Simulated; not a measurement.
# Hf4ScN: from a guess to a relaxed structure

The task: take a trial cell of Hf4ScN to zero force and stress.

Method: DFT PBE, scalar-relativistic, plane waves, PAW.

### Step 1. Starting point

Symmetry: F-43m, No. 216, cubic system. Conventional cell: a = 7.757 Å, b = 7.757 Å, c = 7.757 Å, α = 90.00°, β = 90.00°, γ = 90.00°. Around Hf (site symmetry 3m) lie 1 N at 1.72 Å. Sc (site symmetry -43m) has 12 Hf at 3.21 Å as nearest neighbours. N (site symmetry -43m) has 4 Hf at 1.72 Å as nearest neighbours.

Coordinates:

```cif
data_structure
_symmetry_space_group_name_H-M 'P 1'
_symmetry_Int_Tables_number 1
_cell_length_a 5.4847
_cell_length_b 5.4847
_cell_length_c 5.4847
_cell_angle_alpha 60.000
_cell_angle_beta 60.000
_cell_angle_gamma 60.000
_cell_volume 116.67
loop_
_atom_site_label
_atom_site_type_symbol
_atom_site_fract_x
_atom_site_fract_y
_atom_site_fract_z
_atom_site_occupancy
Hf1 Hf 0.62779 0.62779 0.62779 1
Hf2 Hf 0.62779 0.62779 0.11663 1
Hf3 Hf 0.62779 0.11663 0.62779 1
Hf4 Hf 0.11663 0.62779 0.62779 1
Sc1 Sc 0.00000 0.00000 0.00000 1
N1 N 0.50000 0.50000 0.50000 1
```

The cell is invented: random cell by space group and Wyckoff sites (F-43m, No. 216). The dimensions are guesses.

### Step 2. The guess as it stands, on a coarse mesh

Contents of input.yaml:

```yaml
crystal:
  lattice:
    - [0.0, 3.87827886, 3.87827886]
    - [3.87827886, 0.0, 3.87827886]
    - [3.87827886, 3.87827886, 0.0]
  atoms:
    - { symbol: Hf, position: [0.62779081, 0.62779081, 0.62779081] }
    - { symbol: Hf, position: [0.62779081, 0.62779081, 0.11662756] }
    - { symbol: Hf, position: [0.62779081, 0.11662756, 0.62779081] }
    - { symbol: Hf, position: [0.11662756, 0.62779081, 0.62779081] }
    - { symbol: Sc, position: [0.0, 0.0, 0.0] }
    - { symbol: "N", position: [0.5, 0.5, 0.5] }
basis:
  ecutwfc: 420
kpoints:
  mp_grid: { grid: [4, 4, 4] }
hamiltonian:
  xc: pbe
scf:
  occupations: { method: gaussian, width: 0.1 }
  lower_state_search: "off"
output:
  forces: true
  stress: true
  eigenvalues: true
```

On the command line:

```
$ dft run input.yaml --threads 1 --pin off --max-ram 2560MiB --backend cpu --events-out ev --progress --plain --runs-dir out
```

Output, cut to the lines that bear on the results:

```text
[...]
SCF converged after 10 iterations
Free energy (F): -65392.421520 eV
[...]
E sigma→0 (E₀):  -65392.394122 eV
Entropy (-TS):   -0.054798 eV (-9.133 meV/atom)
Fermi energy:    17.045058 eV
[...]
--- Forces (eV/Å), atoms counted from 1 ---
  atom   1  Hf     6.61679682     6.61679682     6.61679682
  atom   2  Hf    -6.61679682    -6.61679682     6.61679682
  atom   3  Hf    -6.61679682     6.61679682    -6.61679682
  atom   4  Hf     6.61679682    -6.61679682    -6.61679682
  atom   5  Sc    -0.00000000    -0.00000000     0.00000000
  atom   6  N      0.00000000    -0.00000000     0.00000000
[...]
--- Stress (GPa, compression-positive) ---
       61.357551      -0.000000       0.000000
        0.000000      61.357551      -0.000000
        0.000000      -0.000000      61.357551
  P = ⅓ Tr σ = 61.3576 GPa (613.576 kbar)
--- Band table (eV; the first three rows and the last of 8) ---
[...]
```

It took 12 s on 1 thread of Intel Xeon at 2.50GHz (Skylake/Cascade Lake), shared host; peak memory 0.42 GiB.

From the probe: pressure 61.4 GPa, largest force 11.46 eV/Å, gap on this mesh none (metal). A cheap, loose relaxation comes first.

(Continued in part 2 of 4.)
